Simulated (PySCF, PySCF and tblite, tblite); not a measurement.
# C₅H₁₀O₂: conformers and averaged spectra, part 2 of 4

PySCF and tblite. Atoms count from 0. The steps go on from the part before.

## Step 9: Single-point energy, conformer 1: PBE0/def2-TZVP in chloroform

The job: settings as JSON, then the geometry in Å.

```
{"job": {"xc": "PBE0", "basis": "def2-TZVP", "solvent": "chloroform", "kind": "sp"}, "charge": 0, "multiplicity": 1}
C      2.879578     0.309718     0.415249
C      1.564184    -0.213228    -0.137372
C      0.356038     0.359105     0.581903
C     -0.952213    -0.206081     0.097442
O     -1.079164    -1.152833    -0.633945
O     -1.991080     0.476306     0.597191
C     -3.274198     0.015352     0.216077
H      3.001321     0.047598     1.478563
H      2.942320     1.407109     0.339225
H      3.738353    -0.108998    -0.129219
H      1.527446    -1.312488    -0.072698
H      1.484164     0.017869    -1.212788
H      0.409921     0.159991     1.667542
H      0.307216     1.457270     0.495945
H     -3.997908     0.688887     0.689046
H     -3.393091     0.038508    -0.876956
H     -3.437687    -1.018405     0.555500
```

What it wrote:

```text
coarse grid: 13808 points
cycle   1  E = -346.6197139502  dE =  8.381e-01  |g| = 8.912e-01  |ddm| = 2.905e+00
cycle   2  E = -346.3602018873  dE =  2.595e-01  |g| = 1.501e+00  |ddm| = 1.660e+00
cycle   3  E = -346.7590137785  dE = -3.988e-01  |g| = 2.149e-01  |ddm| = 1.170e+00
cycle   4  E = -346.7670128084  dE = -7.999e-03  |g| = 7.711e-02  |ddm| = 1.994e-01
cycle   5  E = -346.7679144599  dE = -9.017e-04  |g| = 2.204e-02  |ddm| = 5.526e-02
cycle   6  E = -346.7680138693  dE = -9.941e-05  |g| = 4.434e-03  |ddm| = 1.570e-02
cycle   7  E = -346.7680178950  dE = -4.026e-06  |g| = 1.061e-03  |ddm| = 3.453e-03
final grid: 132176 points
cycle   8  E = -346.7556083585  dE = -7.088e-05  |g| = 1.306e-02  |ddm| = 7.355e-02
cycle   9  E = -346.7555741576  dE =  3.420e-05  |g| = 1.897e-02  |ddm| = 1.841e-02
cycle  10  E = -346.7556396895  dE = -6.553e-05  |g| = 1.984e-03  |ddm| = 1.126e-02
cycle  11  E = -346.7556403860  dE = -6.966e-07  |g| = 4.579e-04  |ddm| = 1.312e-03
cycle  12  E = -346.7556404125  dE = -2.651e-08  |g| = 2.496e-04  |ddm| = 4.878e-04
cycle  13  E = -346.7556404243  dE = -1.173e-08  |g| = 3.159e-05  |ddm| = 1.885e-04
cycle  14  E = -346.7556404245  dE = -2.015e-10  |g| = 8.804e-06  |ddm| = 3.224e-05
converged SCF energy = -346.7556404245
```

Run time: 22 s. Hardware: 1 thread of Arm Neoverse V1, shared host; peak memory 1 GiB.

Key values: HOMO -8.08 eV, LUMO 0.36 eV; dipole 2.13 D.

## Step 10: Shieldings, conformer 2: PBE0/pcSseg-1 in chloroform

The job: settings as JSON, then the geometry in Å.

```
{"job": {"xc": "PBE0", "basis": "pcSseg-1", "solvent": "chloroform", "kind": "nmr", "pop": false}, "charge": 0, "multiplicity": 1}
C     -2.108296     0.259844    -0.897529
C     -1.753806    -0.409470     0.421495
C     -0.362964    -1.023108     0.437299
C      0.744872    -0.002166     0.428834
O      0.612975     1.179582     0.616602
O      1.933926    -0.577206     0.207363
C      3.052313     0.291562     0.225053
H     -1.413833     1.083973    -1.118794
H     -3.124815     0.680262    -0.870096
H     -2.067258    -0.456643    -1.734223
H     -2.486835    -1.200276     0.649445
H     -1.820243     0.326972     1.238364
H     -0.209383    -1.637895     1.341117
H     -0.203425    -1.708900    -0.411113
H      2.952828     1.077227    -0.539059
H      3.156369     0.779345     1.206121
H      3.930696    -0.330649     0.017346
```

What it wrote:

```text
coarse grid: 13808 points
cycle   1  E = -346.3798157263  dE =  8.459e-01  |g| = 8.705e-01  |ddm| = 3.449e+00
cycle   2  E = -346.1377175083  dE =  2.421e-01  |g| = 1.449e+00  |ddm| = 1.446e+00
cycle   3  E = -346.5143803056  dE = -3.767e-01  |g| = 2.126e-01  |ddm| = 1.011e+00
cycle   4  E = -346.5224165027  dE = -8.036e-03  |g| = 6.845e-02  |ddm| = 1.693e-01
cycle   5  E = -346.5231277020  dE = -7.112e-04  |g| = 1.962e-02  |ddm| = 4.185e-02
cycle   6  E = -346.5232078534  dE = -8.015e-05  |g| = 4.300e-03  |ddm| = 1.559e-02
cycle   7  E = -346.5232117351  dE = -3.882e-06  |g| = 8.955e-04  |ddm| = 3.406e-03
final grid: 132176 points
cycle   8  E = -346.5859285289  dE = -2.702e-05  |g| = 1.346e-02  |ddm| = 2.562e-02
cycle   9  E = -346.5858911000  dE =  3.743e-05  |g| = 1.974e-02  |ddm| = 2.055e-02
cycle  10  E = -346.5859632295  dE = -7.213e-05  |g| = 1.872e-03  |ddm| = 1.216e-02
cycle  11  E = -346.5859638912  dE = -6.617e-07  |g| = 3.449e-04  |ddm| = 1.209e-03
cycle  12  E = -346.5859639072  dE = -1.599e-08  |g| = 1.762e-04  |ddm| = 3.059e-04
cycle  13  E = -346.5859639130  dE = -5.816e-09  |g| = 2.280e-05  |ddm| = 1.220e-04
cycle  14  E = -346.5859639131  dE = -1.050e-10  |g| = 5.880e-06  |ddm| = 2.199e-05
converged SCF energy = -346.5859639131

GIAO shielding tensors (ppm)
atom      isotropic    diamagn.    paramagn.     s11        s22        s33       span
  0 C      170.139     247.766     -77.627    155.814    168.303    186.299     30.485
  1 C      165.549     246.910     -81.361    159.982    165.442    171.222     11.240
  2 C      148.950     251.366    -102.415    134.471    139.310    173.071     38.600
  3 C        3.783     254.266    -250.483    -91.142     32.683     69.809    160.951
  4 O      -82.672     405.697    -488.369   -370.384   -211.662    334.031    704.415
  5 O      144.148     401.277    -257.129    -48.289    230.281    250.452    298.741
  6 C      132.496     242.949    -110.453    102.628    117.613    177.246     74.619
  7 H       30.091      31.250      -1.159     25.165     30.471     34.637      9.472
  8 H       30.212      27.941       2.271     25.788     27.228     37.621     11.833
  9 H       30.670      29.755       0.915     26.658     28.471     36.880     10.222
 10 H       29.975      29.202       0.773     24.562     28.499     36.863     12.301
 11 H       29.564      30.946      -1.382     25.883     27.886     34.922      9.039
 12 H       28.743      30.301      -1.558     23.878     28.374     33.976     10.098
 13 H       29.127      31.943      -2.816     24.820     29.493     33.068      8.248
 14 H       27.495      28.699      -1.204     23.723     25.516     33.246      9.523
 15 H       27.593      27.696      -0.103     23.859     25.292     33.627      9.768
 16 H       27.571      26.791       0.780     23.699     25.939     33.077      9.378
```

Wall time 20 s (1 thread of Arm Neoverse V1, shared host); peak memory 1 GiB.

This run: HOMO -8.08 eV, LUMO 0.36 eV; dipole 2.07 D.

## Step 11: Single-point energy, conformer 2: PBE0/def2-TZVP in chloroform

Changed since step 10:

```diff
@@ -1,2 +1,2 @@
-{"job": {"xc": "PBE0", "basis": "pcSseg-1", "solvent": "chloroform", "kind": "nmr", "pop": false}, "charge": 0, "multiplicity": 1}
+{"job": {"xc": "PBE0", "basis": "def2-TZVP", "solvent": "chloroform", "kind": "sp"}, "charge": 0, "multiplicity": 1}
 C     -2.108296     0.259844    -0.897529
```

What it wrote:

```text
coarse grid: 13808 points
cycle   1  E = -346.6177937344  dE =  8.357e-01  |g| = 8.909e-01  |ddm| = 2.913e+00
cycle   2  E = -346.3576805052  dE =  2.601e-01  |g| = 1.500e+00  |ddm| = 1.602e+00
cycle   3  E = -346.7569245151  dE = -3.992e-01  |g| = 2.187e-01  |ddm| = 1.139e+00
cycle   4  E = -346.7652699208  dE = -8.345e-03  |g| = 7.613e-02  |ddm| = 1.915e-01
cycle   5  E = -346.7661430535  dE = -8.731e-04  |g| = 2.220e-02  |ddm| = 5.243e-02
cycle   6  E = -346.7662431744  dE = -1.001e-04  |g| = 4.619e-03  |ddm| = 1.600e-02
cycle   7  E = -346.7662476238  dE = -4.449e-06  |g| = 9.415e-04  |ddm| = 3.685e-03
final grid: 132176 points
cycle   8  E = -346.7550911846  dE = -7.232e-05  |g| = 1.302e-02  |ddm| = 7.431e-02
cycle   9  E = -346.7550564213  dE =  3.476e-05  |g| = 1.903e-02  |ddm| = 1.893e-02
cycle  10  E = -346.7551228377  dE = -6.642e-05  |g| = 1.959e-03  |ddm| = 1.109e-02
cycle  11  E = -346.7551235138  dE = -6.761e-07  |g| = 4.767e-04  |ddm| = 1.314e-03
cycle  12  E = -346.7551235437  dE = -2.986e-08  |g| = 2.544e-04  |ddm| = 4.658e-04
cycle  13  E = -346.7551235557  dE = -1.201e-08  |g| = 3.541e-05  |ddm| = 1.908e-04
cycle  14  E = -346.7551235559  dE = -2.526e-10  |g| = 7.727e-06  |ddm| = 3.011e-05
converged SCF energy = -346.7551235559
```

It took 22 s on 1 thread of Arm Neoverse V1, shared host; peak memory 1 GiB.

This run: HOMO -8.05 eV, LUMO 0.34 eV; dipole 2.13 D.

## Step 12: Shieldings, conformer 3: PBE0/pcSseg-1 in chloroform

The job: settings as JSON, then the geometry in Å.

```
{"job": {"xc": "PBE0", "basis": "pcSseg-1", "solvent": "chloroform", "kind": "nmr", "pop": false}, "charge": 0, "multiplicity": 1}
C      2.831378     0.025169    -0.406213
C      1.382281     0.476645    -0.468967
C      0.498805    -0.230401     0.561239
C     -0.924597     0.246053     0.473930
O     -1.385990     1.183762     1.070491
O     -1.631588    -0.478651    -0.405968
C     -2.970411    -0.065008    -0.605940
H      3.447187     0.551537    -1.150559
H      2.922940    -1.055160    -0.601115
H      3.268110     0.220238     0.585930
H      0.972799     0.291442    -1.476242
H      1.316761     1.564806    -0.302620
H      0.529047    -1.318483     0.398529
H      0.858922    -0.014413     1.577833
H     -3.535256    -0.090948     0.338083
H     -3.010275     0.962401    -0.999330
H     -3.405412    -0.764900    -1.329323
```

What it wrote:

```text
coarse grid: 13808 points
cycle   1  E = -346.3807680832  dE =  8.371e-01  |g| = 8.685e-01  |ddm| = 3.456e+00
cycle   2  E = -346.1435466343  dE =  2.372e-01  |g| = 1.442e+00  |ddm| = 1.365e+00
cycle   3  E = -346.5140642549  dE = -3.705e-01  |g| = 2.079e-01  |ddm| = 9.349e-01
cycle   4  E = -346.5217357916  dE = -7.672e-03  |g| = 7.050e-02  |ddm| = 1.653e-01
cycle   5  E = -346.5225056007  dE = -7.698e-04  |g| = 1.932e-02  |ddm| = 4.279e-02
cycle   6  E = -346.5225835857  dE = -7.799e-05  |g| = 4.213e-03  |ddm| = 1.531e-02
cycle   7  E = -346.5225872452  dE = -3.659e-06  |g| = 1.075e-03  |ddm| = 3.437e-03
final grid: 132176 points
cycle   8  E = -346.5847054651  dE = -2.211e-05  |g| = 1.397e-02  |ddm| = 2.440e-02
cycle   9  E = -346.5846640140  dE =  4.145e-05  |g| = 2.059e-02  |ddm| = 2.004e-02
cycle  10  E = -346.5847425242  dE = -7.851e-05  |g| = 2.018e-03  |ddm| = 1.210e-02
cycle  11  E = -346.5847432830  dE = -7.588e-07  |g| = 3.373e-04  |ddm| = 1.240e-03
cycle  12  E = -346.5847432996  dE = -1.654e-08  |g| = 1.528e-04  |ddm| = 2.872e-04
cycle  13  E = -346.5847433040  dE = -4.444e-09  |g| = 2.485e-05  |ddm| = 1.069e-04
cycle  14  E = -346.5847433042  dE = -1.338e-10  |g| = 5.731e-06  |ddm| = 2.357e-05
converged SCF energy = -346.5847433042

GIAO shielding tensors (ppm)
atom      isotropic    diamagn.    paramagn.     s11        s22        s33       span
  0 C      168.132     244.519     -76.387    157.507    160.606    186.282     28.775
  1 C      159.857     247.780     -87.923    149.464    160.049    170.058     20.594
  2 C      144.289     250.375    -106.086    127.607    134.973    170.286     42.679
  3 C        3.303     254.359    -251.056    -93.394     30.145     73.157    166.551
  4 O      -86.760     404.258    -491.018   -352.076   -216.446    308.242    660.319
  5 O      141.076     402.741    -261.665    -46.962    228.427    241.763    288.725
  6 C      132.190     242.210    -110.019    101.786    117.576    177.209     75.424
  7 H       29.962      26.721       3.241     25.587     27.075     37.223     11.636
  8 H       30.317      28.416       1.901     26.098     28.586     36.267     10.170
  9 H       30.303      27.945       2.358     26.091     28.483     36.336     10.245
 10 H       29.732      32.001      -2.269     24.621     30.174     34.402      9.780
 11 H       29.720      31.425      -1.704     24.844     29.840     34.476      9.632
 12 H       29.120      32.472      -3.352     25.515     29.518     32.328      6.813
 13 H       29.330      31.870      -2.541     25.725     29.075     33.190      7.465
 14 H       27.547      27.387       0.160     23.869     25.255     33.516      9.647
 15 H       27.684      28.361      -0.677     23.854     25.638     33.562      9.708
 16 H       27.589      27.285       0.303     23.794     25.982     32.990      9.196
```

Run time: 20 s. Hardware: 1 thread of Arm Neoverse V1, shared host; peak memory 1.1 GiB.

This run: HOMO -8.03 eV, LUMO 0.30 eV; dipole 2.23 D.

## Step 13: Single-point energy, conformer 3: PBE0/def2-TZVP in chloroform

Changed since step 12:

```diff
@@ -1,2 +1,2 @@
-{"job": {"xc": "PBE0", "basis": "pcSseg-1", "solvent": "chloroform", "kind": "nmr", "pop": false}, "charge": 0, "multiplicity": 1}
+{"job": {"xc": "PBE0", "basis": "def2-TZVP", "solvent": "chloroform", "kind": "sp"}, "charge": 0, "multiplicity": 1}
 C      2.831378     0.025169    -0.406213
```

What it wrote:

```text
coarse grid: 13808 points
cycle   1  E = -346.6200862449  dE =  8.256e-01  |g| = 8.880e-01  |ddm| = 2.893e+00
cycle   2  E = -346.3644938940  dE =  2.556e-01  |g| = 1.494e+00  |ddm| = 1.518e+00
cycle   3  E = -346.7576922832  dE = -3.932e-01  |g| = 2.138e-01  |ddm| = 1.075e+00
cycle   4  E = -346.7656482877  dE = -7.956e-03  |g| = 7.786e-02  |ddm| = 1.663e-01
cycle   5  E = -346.7665791016  dE = -9.308e-04  |g| = 2.208e-02  |ddm| = 4.952e-02
cycle   6  E = -346.7666785900  dE = -9.949e-05  |g| = 4.418e-03  |ddm| = 1.558e-02
cycle   7  E = -346.7666825398  dE = -3.950e-06  |g| = 1.138e-03  |ddm| = 3.208e-03
final grid: 132176 points
cycle   8  E = -346.7546749619  dE = -6.916e-05  |g| = 1.335e-02  |ddm| = 6.970e-02
cycle   9  E = -346.7546373225  dE =  3.764e-05  |g| = 1.961e-02  |ddm| = 1.732e-02
cycle  10  E = -346.7547077906  dE = -7.047e-05  |g| = 2.085e-03  |ddm| = 1.080e-02
cycle  11  E = -346.7547085522  dE = -7.616e-07  |g| = 4.748e-04  |ddm| = 1.310e-03
cycle  12  E = -346.7547085814  dE = -2.918e-08  |g| = 2.462e-04  |ddm| = 3.915e-04
cycle  13  E = -346.7547085929  dE = -1.156e-08  |g| = 3.399e-05  |ddm| = 1.598e-04
cycle  14  E = -346.7547085932  dE = -2.376e-10  |g| = 9.298e-06  |ddm| = 2.972e-05
converged SCF energy = -346.7547085932
```

Wall time 22 s (1 thread of Arm Neoverse V1, shared host); peak memory 1.1 GiB.

In short: HOMO -8.01 eV, LUMO 0.28 eV; dipole 2.33 D.

## Step 14: Shieldings, conformer 4: PBE0/pcSseg-1 in chloroform

The job: settings as JSON, then the geometry in Å.

```
{"job": {"xc": "PBE0", "basis": "pcSseg-1", "solvent": "chloroform", "kind": "nmr", "pop": false}, "charge": 0, "multiplicity": 1}
C      2.160819     0.586279     0.323273
C      1.375327     0.432097    -0.969375
C      0.395927    -0.737163    -0.943050
C     -0.676675    -0.630125     0.110154
O     -1.033034    -1.518126     0.839112
O     -1.224090     0.594660     0.134855
C     -2.264862     0.785815     1.075097
H      1.491936     0.778744     1.178019
H      2.868196     1.427157     0.264428
H      2.739046    -0.323363     0.552947
H      2.068409     0.285415    -1.814257
H      0.816883     1.357775    -1.181455
H     -0.119468    -0.815666    -1.915647
H      0.909091    -1.694261    -0.770953
H     -1.913423     0.583131     2.097238
H     -2.579338     1.832224     0.980800
H     -3.111647     0.115296     0.864026
```

What it wrote:

```text
coarse grid: 13808 points
cycle   1  E = -346.3798243309  dE =  8.408e-01  |g| = 8.690e-01  |ddm| = 3.448e+00
cycle   2  E = -346.1464146061  dE =  2.334e-01  |g| = 1.436e+00  |ddm| = 1.396e+00
cycle   3  E = -346.5134452608  dE = -3.670e-01  |g| = 2.089e-01  |ddm| = 9.582e-01
cycle   4  E = -346.5212902736  dE = -7.845e-03  |g| = 6.934e-02  |ddm| = 1.697e-01
cycle   5  E = -346.5220347466  dE = -7.445e-04  |g| = 1.967e-02  |ddm| = 4.307e-02
cycle   6  E = -346.5221147787  dE = -8.003e-05  |g| = 4.179e-03  |ddm| = 1.549e-02
cycle   7  E = -346.5221183539  dE = -3.575e-06  |g| = 9.455e-04  |ddm| = 3.247e-03
final grid: 132176 points
cycle   8  E = -346.5848609091  dE = -2.413e-05  |g| = 1.335e-02  |ddm| = 2.372e-02
cycle   9  E = -346.5848208405  dE =  4.007e-05  |g| = 1.998e-02  |ddm| = 1.995e-02
cycle  10  E = -346.5848947032  dE = -7.386e-05  |g| = 2.176e-03  |ddm| = 1.212e-02
cycle  11  E = -346.5848955738  dE = -8.705e-07  |g| = 3.524e-04  |ddm| = 1.331e-03
cycle  12  E = -346.5848955917  dE = -1.788e-08  |g| = 1.568e-04  |ddm| = 3.040e-04
cycle  13  E = -346.5848955964  dE = -4.765e-09  |g| = 2.175e-05  |ddm| = 1.103e-04
cycle  14  E = -346.5848955965  dE = -1.015e-10  |g| = 5.771e-06  |ddm| = 2.114e-05
converged SCF energy = -346.5848955965

GIAO shielding tensors (ppm)
atom      isotropic    diamagn.    paramagn.     s11        s22        s33       span
  0 C      170.043     248.061     -78.018    158.499    165.987    185.644     27.145
  1 C      163.058     247.303     -84.245    158.228    160.709    170.236     12.008
  2 C      145.371     249.384    -104.012    128.021    144.008    164.085     36.064
  3 C        4.672     253.363    -248.690    -91.312     30.717     74.611    165.924
  4 O     -102.253     404.146    -506.398   -383.317   -217.804    294.363    677.681
  5 O      146.800     402.948    -256.147    -51.635    236.484    255.551    307.185
  6 C      132.414     242.939    -110.526    101.902    118.052    177.288     75.385
  7 H       30.497      31.437      -0.940     25.859     30.697     34.936      9.077
  8 H       30.161      28.107       2.055     25.735     27.171     37.579     11.844
  9 H       30.469      29.456       1.013     26.580     28.113     36.715     10.135
 10 H       29.815      29.124       0.691     24.913     28.053     36.480     11.566
 11 H       29.487      31.484      -1.998     25.717     28.149     34.595      8.877
 12 H       28.644      29.793      -1.149     25.258     26.956     33.717      8.459
 13 H       29.292      31.079      -1.787     25.190     28.881     33.804      8.614
 14 H       27.567      28.856      -1.289     23.825     25.472     33.404      9.579
 15 H       27.544      27.806      -0.263     23.643     25.989     32.999      9.356
 16 H       27.611      27.753      -0.142     23.760     25.161     33.912     10.152
```

Wall time 20 s (1 thread of Arm Neoverse V1, shared host); peak memory 1 GiB.

Key values: HOMO -8.00 eV, LUMO 0.32 eV; dipole 2.37 D.

## Step 15: Single-point energy, conformer 4: PBE0/def2-TZVP in chloroform

Changed since step 14:

```diff
@@ -1,2 +1,2 @@
-{"job": {"xc": "PBE0", "basis": "pcSseg-1", "solvent": "chloroform", "kind": "nmr", "pop": false}, "charge": 0, "multiplicity": 1}
+{"job": {"xc": "PBE0", "basis": "def2-TZVP", "solvent": "chloroform", "kind": "sp"}, "charge": 0, "multiplicity": 1}
 C      2.160819     0.586279     0.323273
```

What it wrote:

```text
coarse grid: 13808 points
cycle   1  E = -346.6188620600  dE =  8.298e-01  |g| = 8.891e-01  |ddm| = 2.891e+00
cycle   2  E = -346.3674398481  dE =  2.514e-01  |g| = 1.487e+00  |ddm| = 1.849e+00
cycle   3  E = -346.7570353101  dE = -3.896e-01  |g| = 2.144e-01  |ddm| = 1.384e+00
cycle   4  E = -346.7651186223  dE = -8.083e-03  |g| = 7.701e-02  |ddm| = 1.678e-01
cycle   5  E = -346.7660362479  dE = -9.176e-04  |g| = 2.222e-02  |ddm| = 5.213e-02
cycle   6  E = -346.7661357091  dE = -9.946e-05  |g| = 4.424e-03  |ddm| = 1.641e-02
cycle   7  E = -346.7661396744  dE = -3.965e-06  |g| = 9.866e-04  |ddm| = 3.547e-03
final grid: 132176 points
cycle   8  E = -346.7542122659  dE = -6.676e-05  |g| = 1.257e-02  |ddm| = 6.447e-02
cycle   9  E = -346.7541769644  dE =  3.530e-05  |g| = 1.872e-02  |ddm| = 1.859e-02
cycle  10  E = -346.7542415934  dE = -6.463e-05  |g| = 2.270e-03  |ddm| = 1.173e-02
cycle  11  E = -346.7542424966  dE = -9.033e-07  |g| = 4.700e-04  |ddm| = 1.561e-03
cycle  12  E = -346.7542425249  dE = -2.824e-08  |g| = 2.388e-04  |ddm| = 4.216e-04
cycle  13  E = -346.7542425358  dE = -1.087e-08  |g| = 3.052e-05  |ddm| = 1.587e-04
cycle  14  E = -346.7542425360  dE = -1.990e-10  |g| = 8.014e-06  |ddm| = 2.837e-05
converged SCF energy = -346.7542425360
```

Run time: 22 s. Hardware: 1 thread of Arm Neoverse V1, shared host; peak memory 1 GiB.

Key values: HOMO -7.98 eV, LUMO 0.29 eV; dipole 2.49 D.

[end of part 2 of 4]
